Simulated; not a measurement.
**Ba2CeSnO6 (Fm-3m): a short molecular-dynamics run**

Program: an electronic-structure code. Level of theory: DFT PBEsol, scalar-relativistic, plane waves, PAW. These are calculated values, not measurements.

## Step 1: The system as given

The cell holds 10 atoms (Ba2CeO6Sn): a = 6.034 Å, b = 6.034 Å, c = 6.034 Å, α = 60.00°, β = 60.00°, γ = 60.00°.

As a file:

```
Ba Ce O Sn
1.0
     0.00000    4.26700    4.26700
     4.26700    0.00000    4.26700
     4.26700    4.26700    0.00000
Ba Ce O Sn
2 1 6 1
Direct
  0.25000 0.25000 0.25000
  0.75000 0.75000 0.75000
  0.00000 0.00000 0.00000
  0.74202 0.25798 0.25798
  0.25798 0.74202 0.74202
  0.25798 0.74202 0.25798
  0.74202 0.25798 0.74202
  0.25798 0.25798 0.74202
  0.74202 0.74202 0.25798
  0.50000 0.50000 0.50000
```

The cell is a 1×1×1 repeat of the one that an earlier session relaxed at this level (15.538 Å³/atom, -0.01 GPa).

## Step 2: Molecular dynamics

input.yaml reads:

```yaml
crystal:
  lattice:
    - [0.0, 4.266997803, 4.266997803]
    - [4.266997803, 0.0, 4.266997803]
    - [4.266997803, 4.266997803, 0.0]
  atoms:
    - { symbol: Ba, position: [0.25, 0.25, 0.25] }
    - { symbol: Ba, position: [0.75, 0.75, 0.75] }
    - { symbol: Ce, position: [0.0, 0.0, 1.0] }
    - { symbol: O, position: [0.7420170826, 0.2579829174, 0.2579829174] }
    - { symbol: O, position: [0.2579829174, 0.7420170826, 0.7420170826] }
    - { symbol: O, position: [0.2579829174, 0.7420170826, 0.2579829174] }
    - { symbol: O, position: [0.7420170826, 0.2579829174, 0.7420170826] }
    - { symbol: O, position: [0.2579829174, 0.2579829174, 0.7420170826] }
    - { symbol: O, position: [0.7420170826, 0.7420170826, 0.2579829174] }
    - { symbol: Sn, position: [0.5, 0.5, 0.5] }
basis:
  ecutwfc: 420
  ecutrho_ratio: 4
kpoints:
  mp_grid: { grid: [3, 3, 3] }
hamiltonian:
  xc: pbesol
scf:
  occupations: { method: gaussian, width: 0.05 }
output:
  forces: true
  stress: true
  eigenvalues: true
md:
  timestep: 3.0
  n_steps: 40
  ensemble: nve
  temperature: 150
  initial_velocities: maxwell_boltzmann
  seed: 352884
```

Launch:

```sh
dft run input.yaml --threads 8 --pin off --max-ram 12288MiB --backend cpu --events-out ev --progress --plain --runs-dir out
```

Q: Estimate wall time and peak memory on 8 threads of an x86-64 CPU, shared host.

About 2.2 min, with a peak of 0.86 GiB.
